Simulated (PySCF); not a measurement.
# IrN6H18 (+3): ligand-field states, spin distribution, part 2 of 2

PySCF 2.14.0. Atoms count from 0. The steps go on from the part before.

## 6. Ligand-field states: state-averaged CASSCF (basis x2c-TZVPall) in water

Job settings and geometry (Å):

```
{"job": {"kind": "lf", "basis": "x2c-TZVPall", "nevpt": true, "solvent": "water"}, "charge": 3, "metal": "Ir", "open_shell": "d6"}
Ir     0.000000     0.000000     0.000000
N     -0.017200     2.090801    -0.017200
H      0.018392     2.511782     0.914984
H      0.770816     2.497509    -0.528922
H     -0.855179     2.476414    -0.461315
N      0.017200    -2.090801     0.017200
H     -0.018392    -2.511782    -0.914984
H      0.855179    -2.476414     0.461315
H     -0.770816    -2.497509     0.528922
N     -0.017200    -0.017200     2.090801
H      0.914984     0.018392     2.511782
H     -0.528922     0.770816     2.497509
H     -0.461315    -0.855179     2.476414
N      0.017200     0.017200    -2.090801
H     -0.914984    -0.018392    -2.511782
H      0.461315     0.855179    -2.476414
H      0.528922    -0.770816    -2.497509
N      2.090801    -0.017200    -0.017200
H      2.511782     0.914984     0.018392
H      2.497509    -0.528922     0.770816
H      2.476414    -0.461315    -0.855179
N     -2.090801     0.017200     0.017200
H     -2.511782    -0.914984    -0.018392
H     -2.476414     0.461315     0.855179
H     -2.497509     0.528922    -0.770816
```

Method: state-averaged CASSCF of the metal d shell, SC-NEVPT2 on the averaged canonical orbitals, state-interaction spin-orbit coupling.

Output:

```text
basis functions 375, electrons 134, active (6e, 5o)
stage 1: DIIS on the effective Fock matrix, level shift 0.30
cycle   1  E = -18160.5724104332  dE = -1.816e+04  max|g| = 3.187e+00
cycle   2  E = -18162.8897178803  dE = -2.317e+00  max|g| = 1.213e+00
cycle   3  E = -18162.3487150619  dE =  5.410e-01  max|g| = 6.586e-01
cycle   4  E = -18163.4759151470  dE = -1.127e+00  max|g| = 1.585e-01
cycle   5  E = -18163.5422715363  dE = -6.636e-02  max|g| = 2.745e-02
cycle   6  E = -18163.5438823026  dE = -1.611e-03  max|g| = 1.428e-02
cycle   7  E = -18163.5444543259  dE = -5.720e-04  max|g| = 4.735e-03
cycle   8  E = -18163.5445616994  dE = -1.074e-04  max|g| = 1.689e-03
cycle   9  E = -18163.5445803457  dE = -1.865e-05  max|g| = 1.298e-03
cycle  10  E = -18163.5445894614  dE = -9.116e-06  max|g| = 6.349e-04
cycle  11  E = -18163.5445914943  dE = -2.033e-06  max|g| = 3.613e-04
cycle  12  E = -18163.5445920476  dE = -5.534e-07  max|g| = 1.732e-04
cycle  13  E = -18163.5445921573  dE = -1.097e-07  max|g| = 9.860e-05
cycle  14  E = -18163.5445921820  dE = -2.462e-08  max|g| = 5.300e-05
cycle  15  E = -18163.5445921868  dE = -4.875e-09  max|g| = 2.810e-05
cycle  16  E = -18163.5445921878  dE = -1.008e-09  max|g| = 1.446e-05
cycle  17  E = -18163.5445921881  dE = -2.292e-10  max|g| = 7.326e-06
converged average energy = -18163.5445921881

 mult deg   label        CASSCF/cm-1   NEVPT2/cm-1
   1   1   1Ag                 0.0           0.0
   3   1   3Ag             30042.4       37142.3
   3   2   3Eg             30139.7       37278.0
   3   1   3Ag             35070.9       41025.2
   3   2   3Eg             35085.1       41088.7
   1   1   1Ag             35251.7       41818.9
   1   2   1Eg             35350.9       41941.4
   1   2   1Eg             44781.9       49317.4
   1   1   1Ag             44881.7       49347.2
   5   1   5Ag             52822.3       67366.1
   5   2   5Eg             53186.1       67754.9
   3   2   3Eg             66706.4       78851.4
   3   1   3Ag             66874.9       78988.5
   3   1   3Ag             66919.9       79359.7
   3   2   3Eg             67210.3       79623.8
   3   2   3Eg             71982.7       82414.4
   3   1   3Ag             72018.6       82443.8
   3   2   3Eg             71011.2       83282.3
   3   2   3Eg             71150.3       83329.2
   3   1   3Ag             71471.9       83629.6
   1   1   1Ag             73096.7       84799.4
   1   2   1Eg             73444.9       85137.1
   1   2   1Eg             74848.3       86189.7
   1   1   1Ag             75988.2       87150.3
   1   1   1Ag             80328.0       90183.0
   1   2   1Eg             80467.4       90319.9
   1   1   1Ag             80718.0       90585.9
   1   2   1Eg             80901.2       90841.7
   1   1   1Ag             81211.1       91137.7
   3   1   3Ag             84250.6       91424.8
   3   2   3Eg             84551.4       91721.1
   3   1   3Ag             85054.4       95882.8
   1   2   1Eg             89597.1       97872.5
   1   2   1Eg             93446.3      100311.6
   1   1   1Ag             93749.6      100688.4
   1   2   1Eg            102566.0      109389.3
   5   2   5Eg             91784.2      110027.6
   1   1   1Ag            108815.0      115381.7
   3   2   3Eg            105620.9      121940.6
   3   1   3Ag            108656.3      125178.9
   3   2   3Eg            108828.3      125354.3
   3   2   3Eg            109508.3      125875.9
   3   1   3Ag            109818.3      126150.2
   3   1   3Ag            110438.4      126538.8
   3   2   3Eg            112864.7      127804.0
   3   1   3Ag            115259.3      129072.2
   1   2   1Eg            115600.4      130796.4
   1   1   1Ag            115762.2      131024.4
   1   1   1Ag            116027.7      131130.3
   1   1   1Ag            118064.1      132660.8
   1   2   1Eg            118318.9      132897.4
   1   2   1Eg            122864.3      133776.4
   1   1   1Ag            124460.7      135040.1
   3   1   3Ag            125026.4      137667.0
   3   2   3Eg            125361.3      137997.1
   3   2   3Eg            126059.6      138484.1
   3   1   3Ag            126234.6      138702.6
   1   2   1Eg            131753.0      143358.1
   1   1   1Ag            131969.6      143578.6
   1   1   1Ag            132951.5      145058.2

spin-orbit levels / cm-1
      0.00  x1  1Ag 0.95 3Eg 0.03
  34963.66  x2  3Eg 0.45 3Ag 0.28 3Eg 0.15
  35823.82  x1  3Ag 0.59 3Eg 0.28 3Eg 0.06
  35837.95  x2  3Eg 0.74 3Ag 0.13 1Eg 0.04
  36397.98  x2  3Eg 0.31 3Eg 0.22 3Ag 0.19
  36475.86  x1  3Eg 0.39 3Ag 0.25 1Ag 0.19
  40771.75  x1  3Eg 0.60 3Ag 0.28 1Ag 0.05
  41295.92  x1  3Eg 0.57 3Ag 0.18 1Ag 0.13
  41326.42  x2  3Ag 0.28 3Eg 0.27 3Eg 0.22
  42587.62  x2  3Eg 0.48 3Ag 0.25 3Eg 0.17
  43832.65  x1  3Eg 0.91 3Ag 0.05
  43878.11  x2  3Eg 0.47 3Ag 0.44 3Eg 0.06
  44730.97  x1  3Ag 0.55 3Eg 0.22 1Ag 0.21
  44865.55  x1  3Eg 0.53 1Ag 0.45
  45002.74  x2  1Eg 0.65 3Eg 0.28 3Ag 0.04
  50608.38  x1  1Ag 0.93
  50609.82  x2  1Eg 0.92 3Eg 0.03
  65629.89  x1  5Eg 0.54 5Ag 0.40 3Ag 0.03
  65670.74  x2  5Eg 0.62 5Ag 0.32 3Ag 0.03
  68264.67  x2  5Ag 0.69 5Eg 0.27
  68524.22  x2  5Eg 0.79 5Ag 0.16
  68571.63  x1  5Eg 0.96
  71076.06  x1  5Eg 0.50 5Ag 0.43
  71077.76  x2  5Eg 0.56 5Ag 0.37
  71109.05  x2  5Eg 0.58 5Ag 0.34
  71164.02  x1  5Eg 0.91
  71178.30  x1  5Eg 0.81 5Ag 0.09
  76707.57  x2  3Eg 0.36 3Ag 0.17 3Eg 0.14
  78772.45  x2  3Ag 0.34 3Eg 0.32 3Eg 0.20
  78818.69  x1  3Eg 0.51 3Eg 0.26 3Ag 0.14
```

It took 2.7 min on 1 thread of Arm Neoverse V1, shared host; peak memory 1.2 GiB.

Warnings kept with the result: strongly covalent, metal-shell active space is small for this complex.

From this job:

```tsv
quantity	value
spin-orbit constant ζ	3787 cm⁻¹
```

Powder susceptibility:

```tsv
T (K)	χT (cm³ K/mol)	μ(eff)
2	0.000	0.03
20	0.001	0.08
100	0.004	0.18
300	0.012	0.31
```

## 7. Ligand-field states: state-averaged CASSCF (avg hs) in water

Settings changed since step 6:

```diff
@@ -1,2 +1,2 @@
-{"job": {"kind": "lf", "basis": "x2c-TZVPall", "nevpt": true, "solvent": "water"}, "charge": 3, "metal": "Ir", "open_shell": "d6"}
+{"job": {"kind": "lf", "basis": {"metal": "x2c-TZVPall", "ligand": "x2c-SVPall"}, "nevpt": true, "solvent": "water", "avg": "hs"}, "charge": 3, "metal": "Ir", "open_shell": "d6"}
 Ir     0.000000     0.000000     0.000000
```

Level: state-averaged CASSCF of the metal d shell, SC-NEVPT2 on the averaged canonical orbitals, state-interaction spin-orbit coupling.

Output:

```text
basis functions 255, electrons 134, active (6e, 5o)
stage 1: DIIS on the effective Fock matrix, level shift 0.30
cycle   1  E = -18160.3514173641  dE = -1.816e+04  max|g| = 3.160e+00
cycle   2  E = -18162.6771400032  dE = -2.326e+00  max|g| = 1.182e+00
cycle   3  E = -18162.0392781843  dE =  6.379e-01  max|g| = 6.333e-01
cycle   4  E = -18163.1912022639  dE = -1.152e+00  max|g| = 1.846e-01
cycle   5  E = -18163.2536621638  dE = -6.246e-02  max|g| = 2.906e-02
cycle   6  E = -18163.2549412989  dE = -1.279e-03  max|g| = 1.052e-02
cycle   7  E = -18163.2552159228  dE = -2.746e-04  max|g| = 5.775e-03
cycle   8  E = -18163.2553206612  dE = -1.047e-04  max|g| = 2.338e-03
cycle   9  E = -18163.2553422730  dE = -2.161e-05  max|g| = 1.321e-03
cycle  10  E = -18163.2553480168  dE = -5.744e-06  max|g| = 7.751e-04
cycle  11  E = -18163.2553493220  dE = -1.305e-06  max|g| = 4.098e-04
cycle  12  E = -18163.2553497434  dE = -4.214e-07  max|g| = 2.291e-04
cycle  13  E = -18163.2553498817  dE = -1.383e-07  max|g| = 1.016e-04
cycle  14  E = -18163.2553499118  dE = -3.008e-08  max|g| = 5.615e-05
cycle  15  E = -18163.2553499192  dE = -7.421e-09  max|g| = 2.950e-05
cycle  16  E = -18163.2553499209  dE = -1.648e-09  max|g| = 1.506e-05
cycle  17  E = -18163.2553499213  dE = -4.111e-10  max|g| = 7.517e-06
converged average energy = -18163.2553499213

 mult deg   label        CASSCF/cm-1   NEVPT2/cm-1
   1   1   1Ag                 0.0           0.0
   3   1   3Ag             30588.0       37401.1
   3   2   3Eg             30684.6       37532.1
   3   1   3Ag             35728.8       41480.8
   3   2   3Eg             35734.0       41537.4
   1   1   1Ag             36073.9       42259.3
   1   2   1Eg             36173.1       42377.0
   1   2   1Eg             45950.5       50065.4
   1   1   1Ag             46062.9       50107.8
   5   1   5Ag             53348.4       67738.9
   5   2   5Eg             53713.5       68135.0
   3   2   3Eg             67815.7       79719.3
   3   1   3Ag             67987.9       79864.1
   3   1   3Ag             68153.2       80184.4
   3   2   3Eg             68438.0       80456.8
   3   2   3Eg             73364.5       83479.4
   3   1   3Ag             73393.0       83509.7
   3   2   3Eg             72386.0       84110.3
   3   2   3Eg             72191.3       84142.2
   3   1   3Ag             72715.4       84463.2
   1   1   1Ag             74574.4       85801.4
   1   2   1Eg             74921.7       86144.5
   1   2   1Eg             76172.2       87177.9
   1   1   1Ag             77337.6       88166.9
   1   1   1Ag             82051.2       91379.8
   1   2   1Eg             82179.9       91542.0
   1   1   1Ag             82255.1       91841.5
   1   2   1Eg             82448.2       92068.1
   1   1   1Ag             82711.8       92339.1
   3   1   3Ag             85944.7       92999.4
   3   2   3Eg             86253.5       93290.0
   3   1   3Ag             86530.3       96924.4
   1   2   1Eg             91330.5       99255.4
   1   2   1Eg             95356.2      102039.7
   1   1   1Ag             95656.7      102415.4
   5   2   5Eg             92767.8      111185.1
   1   2   1Eg            104556.3      111392.4
   1   1   1Ag            110983.1      117456.3
   3   2   3Eg            107285.8      123501.3
   3   1   3Ag            110155.4      126573.0
   3   2   3Eg            110330.4      126752.7
   3   2   3Eg            111050.0      127287.8
   3   1   3Ag            111367.7      127576.7
   3   1   3Ag            112022.5      128050.0
   3   2   3Eg            114650.1      129395.6
   3   1   3Ag            117167.7      130711.0
   1   2   1Eg            117480.8      132395.6
   1   1   1Ag            117645.1      132694.8
   1   1   1Ag            117918.4      132738.0
   1   1   1Ag            120073.9      134321.1
   1   2   1Eg            120331.6      134564.2
   1   2   1Eg            125231.8      135614.4
   1   1   1Ag            126778.9      137027.8
   3   1   3Ag            127060.5      139520.6
   3   2   3Eg            127401.5      139859.6
   3   2   3Eg            128133.0      140366.7
   3   1   3Ag            128301.7      140575.3
   1   2   1Eg            134134.4      145417.3
   1   1   1Ag            134348.2      145629.8
   1   1   1Ag            135308.4      147209.7

spin-orbit levels / cm-1
      0.00  x1  1Ag 0.95 3Eg 0.03
  35222.35  x2  3Eg 0.45 3Ag 0.28 3Eg 0.15
  36090.53  x1  3Ag 0.59 3Eg 0.28 3Eg 0.06
  36104.03  x2  3Eg 0.74 3Ag 0.13 1Eg 0.04
  36715.36  x2  3Eg 0.30 3Eg 0.22 3Ag 0.20
  36795.55  x1  3Eg 0.41 3Ag 0.24 1Ag 0.19
  41118.87  x1  3Eg 0.60 3Ag 0.28 1Ag 0.05
  41686.13  x1  3Eg 0.56 3Ag 0.18 1Ag 0.13
  41715.91  x2  3Ag 0.28 3Eg 0.27 3Eg 0.23
  43048.58  x2  3Eg 0.48 3Ag 0.25 3Eg 0.17
  44344.99  x1  3Eg 0.91 3Ag 0.05
  44392.87  x2  3Eg 0.46 3Ag 0.45 3Eg 0.06
  45272.62  x1  3Ag 0.55 1Ag 0.27 3Eg 0.16
  45398.62  x1  3Eg 0.59 1Ag 0.39
  45525.33  x2  1Eg 0.65 3Eg 0.28 3Ag 0.05
  51380.34  x2  1Eg 0.92 3Eg 0.03
  51391.80  x1  1Ag 0.93
  66018.24  x1  5Eg 0.54 5Ag 0.40 3Ag 0.03
  66059.48  x2  5Eg 0.62 5Ag 0.32 3Ag 0.03
  68698.78  x2  5Ag 0.69 5Eg 0.27
  68963.73  x2  5Eg 0.79 5Ag 0.16
  69010.48  x1  5Eg 0.96
  71558.05  x1  5Eg 0.51 5Ag 0.43
  71558.95  x2  5Eg 0.57 5Ag 0.37
  71592.04  x2  5Eg 0.57 5Ag 0.35
  71649.53  x1  5Eg 0.92
  71665.69  x1  5Eg 0.81 5Ag 0.09
  77577.45  x2  3Eg 0.36 3Ag 0.17 3Eg 0.15
  79626.87  x2  3Ag 0.34 3Eg 0.32 3Eg 0.20
  79698.25  x1  3Eg 0.53 3Eg 0.23 3Ag 0.14
```

It took 69 s on 1 thread of Arm Neoverse V1, shared host; peak memory 1.4 GiB.

Warnings kept with the result: strongly covalent, metal-shell active space is small for this complex.

In short:

```tsv
quantity	value
spin-orbit constant ζ	3863 cm⁻¹
```

Powder susceptibility:

```tsv
T (K)	χT (cm³ K/mol)	μ(eff)
2	0.000	0.03
20	0.001	0.09
100	0.004	0.19
300	0.013	0.33
```

## 8. Ligand field across the series

From the NEVPT2 states (cm⁻¹; the spread is that of the fitted one-electron ligand-field levels):

```tsv
step	setting	ground state	next state	orbital spread	Racah B	ζ	μ(eff), 300 K
3	as given	1Ag	3Ag at 38249	45310	675	3788	0.31
6	basis x2c-TZVPall	1Ag	3Ag at 37142	44161	663	3787	0.31
7	avg hs	1Ag	3Ag at 37401	44616	692	3863	0.33
```

## 9. Summary of results

What follows sums up all 2 parts.

| quantity | value |
| --- | --- |
| point group | S6 |
| rotational constants (main isotopes) | 1.54, 1.54, 1.50 GHz |
| spin-orbit constant ζ (step 3, state-averaged CASSCF in water) | 3788 cm⁻¹ |
| ground multiplicity, μ(eff) at 300 K (step 3, 6 donors at 2.09 Å) | 1, 0.31 μB |
| ground multiplicity, μ(eff) at 300 K (step 6, 6 donors at 2.09 Å) | 1, 0.31 μB |
| ground multiplicity, μ(eff) at 300 K (step 7, 6 donors at 2.09 Å) | 1, 0.33 μB |

What this shows: The optimisation took 12 steps and gained 0.174 eV; among the close pairs (by a distance rule), N5–H6 changed most, from 1.064 to 1.023 Å. In step 3, χT goes from 0.00 at 2 K to 0.01 cm³ K/mol at 300 K: the ground level is non-magnetic, and only a small temperature-independent term remains. The bonding is strongly covalent, and an active space of the metal's shell alone is small for it, so these values are rough.
